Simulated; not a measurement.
**A two-dimensional sheet of C of the honeycomb type: a line through an energy map**

One line of a two-coordinate grid on a two-dimensional sheet of C of the honeycomb type (2 atoms in the cell): buckling: height of C1 above C2 is varied, at lattice constant a of the sheet (both vectors scaled alike) = 2.346 Å.

Method: DFT PBE+D3(BJ), scalar-relativistic, plane waves, PAW.

27 further runs of the same task are left out: 27 set aside as unsound or not needed.

## (1) The structure to begin with

Symmetry: P6/mmm, No. 191, hexagonal system. The conventional cell has a = 2.346 Å, b = 2.346 Å, c = 28.000 Å, α = 90.00°, β = 90.00°, γ = 120.00°. Around C (site symmetry -6m2) lie 3 C at 1.35 Å.

As a file:

```cif
data_structure
_symmetry_space_group_name_H-M 'P6/mmm'
_symmetry_Int_Tables_number 191
_cell_length_a 2.3460
_cell_length_b 2.3460
_cell_length_c 28.0000
_cell_angle_alpha 90.000
_cell_angle_beta 90.000
_cell_angle_gamma 120.000
_cell_volume 133.46
loop_
_atom_site_label
_atom_site_type_symbol
_atom_site_symmetry_multiplicity
_atom_site_Wyckoff_symbol
_atom_site_fract_x
_atom_site_fract_y
_atom_site_fract_z
_atom_site_occupancy
C1 C 2 d 0.33333 0.66667 0.50000 1
```

This is the geometry of the first run shown, built on a cell relaxed beforehand with the same method.

## (2) The scan

Atoms count from 1 in the order of the input.

The lattice constant and the buckling of a sheet are varied, nothing relaxed.

- lattice constant a of the sheet (both vectors scaled alike): 8 values from 2.219 to 2.663 Å
- buckling: height of C1 above C2: 8 values from 0.000 to 1.000 Å

Nothing else is relaxed. Points are written as (first, second).

## (3) The run at (2.346 Å, 0.000 Å)

The sheet is isolated along c: the input cuts the Coulomb interaction between periodic copies.

input.yaml

```yaml
crystal:
  lattice:
    - [2.346, 0.0, 0.0]
    - [-1.173, 2.0316955973, 0.0]
    - [0.0, 0.0, 28.0]
  atoms:
    - { symbol: C, position: [0.3333333333, 0.6666666667, 0.5] }
    - { symbol: C, position: [0.6666666667, 0.3333333333, 0.5] }
  periodic: [true, true, false]
basis:
  ecutwfc: 420
kpoints:
  mp_grid: { grid: [21, 21, 1] }
hamiltonian:
  xc: pbe
  pseudopotentials: { kind: paw, paw: { folder: soft_1 } }
  dispersion: d3bj
scf:
  occupations: { method: gaussian, width: 0.1 }
output:
  forces: true
  stress: true
  eigenvalues: true
  write_density: true
  write_potential: true
  elf: true
  volumetric_format: npy
```

On the command line:

```console
$ dft run input.yaml --threads 1 --pin off --max-ram 3072MiB --backend cpu --events-out ev --progress --plain --runs-dir out
```

What it wrote:

```text
Warning: RAYON_NUM_THREADS=1 ignored (pool sized by the plan → 1); use --threads N
Engine: dft, aarch64-unknown-linux-gnu
Pseudopotentials: kind: paw
Pseudopotential: C, paw, valence charge 4, recommended cutoff 420 eV (normal), <dir>
Functional definition: PBE
  parameter kappa = 0.804
  parameter beta = 0.06672455060314922
  exchange = pbe_x(kappa = kappa, mu = beta*pi^2/3)
  correlation = pbe_c(beta = beta)
Crystal: 2 atoms, lattice volume = 133.458 Å³
Basis set: ecut = 420 eV, 2529 PW (Γ), exchange–correlation on 32×32×384 points (8 copies of the dense FFT grid, shifted against one another)
Bands: 8, of which v1, the nominal top of the filled ones, is band 4 counted from 1 (3 counted from 0)
Symmetry: 24 space group operations
Space group: P6/mmm (ITA 191), of the structure as read, at distance tolerance 5.1e-5 Å
k-points: 48 of 441
Non-local potential: C, projectors of the file, l = 0: 2, l = 1: 2, l = 2: 1
PAW form: soft (Blöchl's): semilocal exchange-correlation on the pseudo side does not see the compensation charge
PAW one-centre angular grid: C, 110 points (default); XC on 64 Gauss nodes
Initial density: superposition of atomic densities (neutral atoms: chi_scale 0, normalization atom)
Initial wavefunctions: pseudopotential atomic-orbital guess
Functional: x = pbe(κ = 0.804, μ = 0.2195149727645171), c = pbe(β = 0.06672455060314922)
SCF iter   1: F=—  HF=-503.468907 eV  |F-HF|=—  |Δ(HF+E_count)|=         —  Δρ=5.60e-2  dr2=3.90e0  ethr=3.10e-3  ⟨swp⟩=10.1  Hψ=4476  notcnv=0
preconditioner: auto → LDOS  [metal: Δε(μ)=0.000 eV  Ē_g=20.314 eV  σ=0.100 eV  W_gap=0.00  n_scr=14 (ndim 8)  ℏωp=9.1 eV  f_vac=0.828  D(μ)=0.10/eV (n_scr^D=2)  β→1.0]
SCF iter   2: F=—  HF=-501.948624 eV  |F-HF|=—  |Δ(HF+E_count)|=    1.52e0  Δρ=2.03e-2  dr2=5.95e-1  ethr=3.10e-3  ⟨swp⟩=4.5  Hψ=1693  notcnv=0
SCF iter   3: F=—  HF=-501.683109 eV  |F-HF|=—  |Δ(HF+E_count)|=   2.66e-1  Δρ=1.16e-3  dr2=1.87e-3  ethr=3.10e-3  ⟨swp⟩=3.8  Hψ=1388  notcnv=0
SCF iter   4: F=—  HF=-501.682005 eV  |F-HF|=—  |Δ(HF+E_count)|=   1.10e-3  Δρ=1.05e-4  dr2=6.05e-6  ethr=2.34e-5  ⟨swp⟩=3.2  Hψ=1137  notcnv=0
SCF iter   5: F=—  HF=-501.682043 eV  |F-HF|=—  |Δ(HF+E_count)|=   3.72e-5  Δρ=1.83e-5  dr2=5.94e-7  ethr=1.25e-9  ⟨swp⟩=22.0  Hψ=5668  notcnv=0
SCF iter   6: F=-501.682043 eV  HF=-501.682043 eV  |F-HF|=1.06e-8  |Δ(HF+E_count)|=   4.35e-7  Δρ=3.59e-6  dr2=2.13e-8  ethr=1.25e-9  ⟨swp⟩=16.5  Hψ=3681  notcnv=0
SCF 1 converged in 6 iterations: F = -501.682043 eV  dr2 = 2.13e-8
WARN: The output density's exchange-correlation potential varies sharply where the density is thin. Do not read a vacuum level from v_tot or v_xc, or from such a field of the output density. On a cell that repeats whose density bears no net charge and no dipole along the vacuum's axis use v_es (v_loc + v_h of the components); under efield.dipole_correction with no amplitude use v_es + v_field, which holds any external_charges[].barrier, or the levels of the report's work_function block, which leave it out; under a non-zero efield.amplitude the vacuum is tilted and has no level; on a cell that repeats and bears such a dipole with no correction it is tilted too, and efield.dipole_correction with no amplitude gives each side of its ramp a level where efield: is served; in a cell that repeats whose density bears a net charge (total_charge, or a fill off its count) it is curved and has none; of a slab under crystal.periodic whose density bears no net charge use v_es, which has a level on each side, short of where the two are joined; of another it falls or rises all the way out and has none; of a slab beside external_charges read slab_vacuum_level instead, which it has where they leave it neutral. The grid or the basis barely resolves most such structure, and the values can differ between equally converged runs; as a rule a tighter scf.convergence.dr2_threshold does not remove it. Where the density itself ripples (under the LDA too) a higher basis.ecutwfc lessens it. The files hold the spikes' plane waves up to the density's cutoff. Files: v_tot_of_output_density and the like, and their columns of v_z.tsv (output.write_potential); v_xc_of_output_density and the like, and their columns of v_comp_z.tsv (output.write_potential_components). Measured: with its Gaussian average of σ = 0.25 Å subtracted twice, the exchange-correlation potential is over 0.1 eV at 10 of the grid points where the equally averaged density (valence and model cores) is under 1e-3 e/Å³, and 0.130 eV at the most among them, at an averaged density of 5.8e-9 e/Å³. See output.write_potential in the manual, Limitations
SCF converged after 6 iterations
Free energy (F): -501.682043 eV
Harris-Foulkes:  -501.682043 eV  (|F-HF|=1.06e-8)
Internal energy: -501.681531 eV  (E = F + TS)
E sigma→0 (E₀):  -501.681787 eV
Entropy (-TS):   -0.000512 eV (-0.256 meV/atom)
Fermi energy:    -3.783207 eV
--- Per-component energies (eV) ---
  E_band       = -108.109704
  E_kinetic    = 186.140232
  E_local      = -8043.959259  (includes V_loc(G=0)·N_el)
  E_nonlocal   = 48.692109
  E_hartree    = 3918.194109
  E_xc         = -96.154328
  E_vxc        = -118.539955  (∫ρ·V_xc dr)
  E_paw        = -201.178885  (= ΣΔE_a)
  E_vpaw       = -16.825737  (= ΣTr[D̂ρ^β])
  E_aug_tail   = 0.000038  (compensation charges beyond the density's cutoff)
  E_ewald      = 3686.751779
  E_disp       = -0.167326  (pairwise vdW)
  E_smearing   = -0.000512  (= −TS)
  E_closure    = -0.000000  (closes the sum)
  Σ components = -501.682043   (vs F -501.682043, Δ=0.00e0)
--- Forces (eV/Å), atoms counted from 1 ---
  atom   1  C      0.00000000     0.00000000     0.00000000
  atom   2  C     -0.00000000    -0.00000000    -0.00000000
  max |Σ_I F_I| component: 7.40e-17 eV/Å
--- 2D stress c σ (N/m, compression-positive) ---
       26.457921      -0.000000       0.000000
       -0.000000      26.457921       0.000000
        0.000000       0.000000       0.000000
  P = ½ c Tr σ = 26.4579 N/m
--- Band table (eV; the first three rows and the last of 48) ---
  k-point 0: bands = ["-24.5406", "-12.4701", "-6.7360", "-6.7360", "-1.0100 (-1.0100°)", "-0.2151 (-0.2202°)", "0.3096", "0.4681"]
  k-point 1: bands = ["-24.4823", "-12.3977", "-6.9701", "-6.8720", "-0.9299 (-0.9299°)", "-0.1334 (-0.1385°)", "0.3919", "0.5503"]
  k-point 2: bands = ["-24.3076", "-12.1811", "-7.6292", "-7.2431", "-0.6894 (-0.6894°)", "0.1117 (0.1067°)", "0.6390", "0.7970"]
  k-point 47: bands = ["-16.8239", "-16.8239", "-15.4979", "-3.7832", "-3.7832", "7.0600", "10.0112", "10.0112"]
  ° read free of the cell's end (the report's vacuum.weakly_bound_levels)
```

Run time: 6.8 s. Hardware: 1 thread of Arm Neoverse V1, shared host; peak memory 0.35 GiB.

Read from this run: work function 3.78 eV.

Plane-averaged electrostatic potential energy of an electron across the slab, counted from the Fermi level:

(z (Å), V (eV)): (8.17, 3.78), (8.46, 3.78), (8.75, 3.78), (9.04, 3.78), (9.33, 3.78), (9.62, 3.78), (9.92, 3.78), (10.21, 3.78), (10.50, 3.78), (10.79, 3.78), (11.08, 3.78), (11.37, 3.78), (11.67, 3.76), (11.96, 3.72), (12.25, 3.62), (12.54, 3.31), (12.83, 2.45), (13.12, 0.06), (13.42, -7.37), (13.71, -21.48), (14.00, -28.40), (14.29, -21.48), (14.58, -7.37), (14.87, 0.06), (15.17, 2.45), (15.46, 3.31), (15.75, 3.62), (16.04, 3.72), (16.33, 3.76), (16.62, 3.78), (16.92, 3.78), (17.21, 3.78), (17.50, 3.78), (17.79, 3.78), (18.08, 3.78), (18.37, 3.78), (18.67, 3.78), (18.96, 3.78), (19.25, 3.78), (19.54, 3.78), (19.83, 3.78)

Density in a lattice plane of the grid's cell (edges 2.35 and 2.35 Å, at 0.500 of the third edge), which holds C.

Ten even steps from '0' (0.19 e/Å³) to '9' (2.33 e/Å³):
```
000112356799987643210000
000123467899987543110000
011234578999876532110000
122345678888876533211111
234567777777776543221112
456677776778876544333333
667888776788887655444445
789998777899988766555667
999998778899999877677788
999988788999999988788999
988777677899999887789999
776655566788999877789998
654444455678888767788876
433333344567887767777665
221112234567777777776543
111111233567888887654322
000001123567899987543211
000001134578999876432100
000001234678999765321100
000011245689998654211000
```
Columns run along the first of these edges and rows up along the second, over one cell in 24 and 20 even steps from the bottom left corner. Atoms in the plane (fractional): C at (0.33, 0.67), C at (0.67, 0.33).

ELF in the same plane.

Ten even steps from ' ' (0.02) to '@' (0.94):
```
    ..::--==**##%%@@@@@@@@@@@@%%##**==--....    
  ..::--==++**##%%%%%%%%%%%%%%##**++==::....    
..::--==++++********************++++==--::......
--==++++++++====------====++******++==----::::--
++********==::..      ..::==********++==========
####%%**++--..        ::==**########**++++++++**
%%%%%%##++--        ..==**##%%%%%%##****++**##%%
@@@@@@##++--      ::==**%%@@@@@@%%##****++##%%%%
@@@@@@##++--..::::==##%%@@@@@@%%##**==++++##@@@@
@@@@@@##++==::==++##@@@@@@@@@@##++==::==++##@@@@
@@@@@@##++++==**##%%@@@@@@%%##==::::..--++##@@@@
@@%%%%##++****##%%@@@@@@%%**==::      --++##@@@@
%%%%##**++****##%%%%%%##**==..        --++##%%%%
##**++++++++**########**==::        ..--++**%%##
++==========++********==::..      ..::==********
----::::----==++******++====------====++++++++==
........::--==++++********************++++==--::
      ....::==++**##%%%%%%%%%%%%%%##**++==--::..
      ....--==**##%%@@@@@@@@@@@@%%##**==--::..  
      ..::==++##%%@@@@@@@@@@@@@@%%##++==::..    
```
Columns run along the first of these edges and rows up along the second, over one cell in 24 and 20 even steps from the bottom left corner. Atoms in the plane (fractional): C at (0.33, 0.67), C at (0.67, 0.33).

Both are smooth fields of the valence electrons: close to the nuclei they are not physical.

Outside the cores ELF peaks at 0.94 on the C–C line, 0.7 Å from C.

## (4) Point (2.346 Å, 0.143 Å)

input.yaml

```yaml
crystal:
  lattice:
    - [2.346, 0.0, 0.0]
    - [-1.173, 2.0316955973, 0.0]
    - [0.0, 0.0, 28.0]
  atoms:
    - { symbol: C, position: [0.3333333333, 0.6666666667, 0.5025535714] }
    - { symbol: C, position: [0.6666666667, 0.3333333333, 0.4974464286] }
  periodic: [true, true, false]
basis:
  ecutwfc: 420
kpoints:
  mp_grid: { grid: [21, 21, 1] }
hamiltonian:
  xc: pbe
  pseudopotentials: { kind: paw, paw: { folder: soft_1 } }
  dispersion: d3bj
scf:
  occupations: { method: gaussian, width: 0.1 }
output:
  forces: true
  stress: true
  eigenvalues: true
```

On the command line:

```console
$ dft run input.yaml --threads 1 --pin off --max-ram 3072MiB --backend cpu --events-out ev --progress --plain --runs-dir out
```

What it wrote, cut to the lines that bear on the results:

```text
Warning: RAYON_NUM_THREADS=1 ignored (pool sized by the plan → 1); use --threads N
[...]
[... 3 set-up lines as earlier in the session ...]
[...]
Crystal: 2 atoms, lattice volume = 133.458 Å³
Basis set: ecut = 420 eV, 2529 PW (Γ), exchange–correlation on 32×32×384 points (8 copies of the dense FFT grid, shifted against one another)
Bands: 8, of which v1, the nominal top of the filled ones, is band 4 counted from 1 (3 counted from 0)
Symmetry: 12 space group operations
Space group: P-3m1 (ITA 164), of the structure as read, at distance tolerance 5.1e-5 Å
k-points: 48 of 441
[...]
SCF iter   1: F=—  HF=-503.258734 eV  |F-HF|=—  |Δ(HF+E_count)|=         —  Δρ=5.50e-2  dr2=3.80e0  ethr=3.10e-3  ⟨swp⟩=10.6  Hψ=4657  notcnv=0
[...]
SCF iter   6: F=-501.520398 eV  HF=-501.520398 eV  |F-HF|=1.68e-8  |Δ(HF+E_count)|=   2.83e-7  Δρ=2.90e-6  dr2=9.58e-9  ethr=1.25e-9  ⟨swp⟩=11.5  Hψ=2789  notcnv=0
[...]
SCF converged after 6 iterations
Free energy (F): -501.520398 eV
[...]
E sigma→0 (E₀):  -501.520142 eV
Entropy (-TS):   -0.000512 eV (-0.256 meV/atom)
Fermi energy:    -3.836303 eV
[...]
--- Forces (eV/Å), atoms counted from 1 ---
  atom   1  C      0.00000000     0.00000000    -2.27691245
  atom   2  C      0.00000000    -0.00000000     2.27691245
[...]
--- 2D stress c σ (N/m, compression-positive) ---
       25.780519      -0.000000       0.000000
       -0.000000      25.780519       0.000000
        0.000000       0.000000       0.000000
  P = ½ c Tr σ = 25.7805 N/m
--- Band table (eV; the first three rows and the last of 48) ---
  k-point 0: bands = ["-24.5015", "-12.4237", "-6.5390", "-6.5390", "-1.1302 (-1.1302°)", "-0.2179 (-0.2229°)", "0.2984", "0.4696"]
[...]
  ° read free of the cell's end (the report's vacuum.weakly_bound_levels)
```

Wall time 5.3 s (1 thread of Arm Neoverse V1, shared host); peak memory 0.35 GiB.

This gives work function 3.84 eV.

## (5) Point (2.346 Å, 0.286 Å)

input.yaml, as its differences from that of step 4:

```diff
@@ -6,4 +6,4 @@
   atoms:
-    - { symbol: C, position: [0.3333333333, 0.6666666667, 0.5025535714] }
-    - { symbol: C, position: [0.6666666667, 0.3333333333, 0.4974464286] }
+    - { symbol: C, position: [0.3333333333, 0.6666666667, 0.5051071429] }
+    - { symbol: C, position: [0.6666666667, 0.3333333333, 0.4948928571] }
   periodic: [true, true, false]
```

On the command line:

```console
$ dft run input.yaml --threads 1 --pin off --max-ram 3072MiB --backend cpu --events-out ev --progress --plain --runs-dir out
```

What it wrote, cut to the lines that bear on the results:

```text
[...]
SCF converged after 6 iterations
Free energy (F): -501.022576 eV
[...]
E sigma→0 (E₀):  -501.022320 eV
Entropy (-TS):   -0.000512 eV (-0.256 meV/atom)
Fermi energy:    -3.980208 eV
[...]
--- Forces (eV/Å), atoms counted from 1 ---
  atom   1  C      0.00000000     0.00000000    -4.72325630
  atom   2  C      0.00000000    -0.00000000     4.72325630
[...]
--- 2D stress c σ (N/m, compression-positive) ---
       24.165615      -0.000000       0.000000
       -0.000000      24.165615       0.000000
        0.000000       0.000000       0.000000
  P = ½ c Tr σ = 24.1656 N/m
--- Band table (eV; the first three rows and the last of 48) ---
  k-point 0: bands = ["-24.3672", "-12.3046", "-5.9656", "-5.9656", "-1.5406 (-1.5406°)", "-0.2235 (-0.2284°)", "0.2640", "0.4737"]
[...]
  ° read free of the cell's end (the report's vacuum.weakly_bound_levels)
```

Wall time 4.8 s (1 thread of Arm Neoverse V1, shared host); peak memory 0.35 GiB.

This gives work function 3.98 eV.

(Part 1 of 2 ends here.)
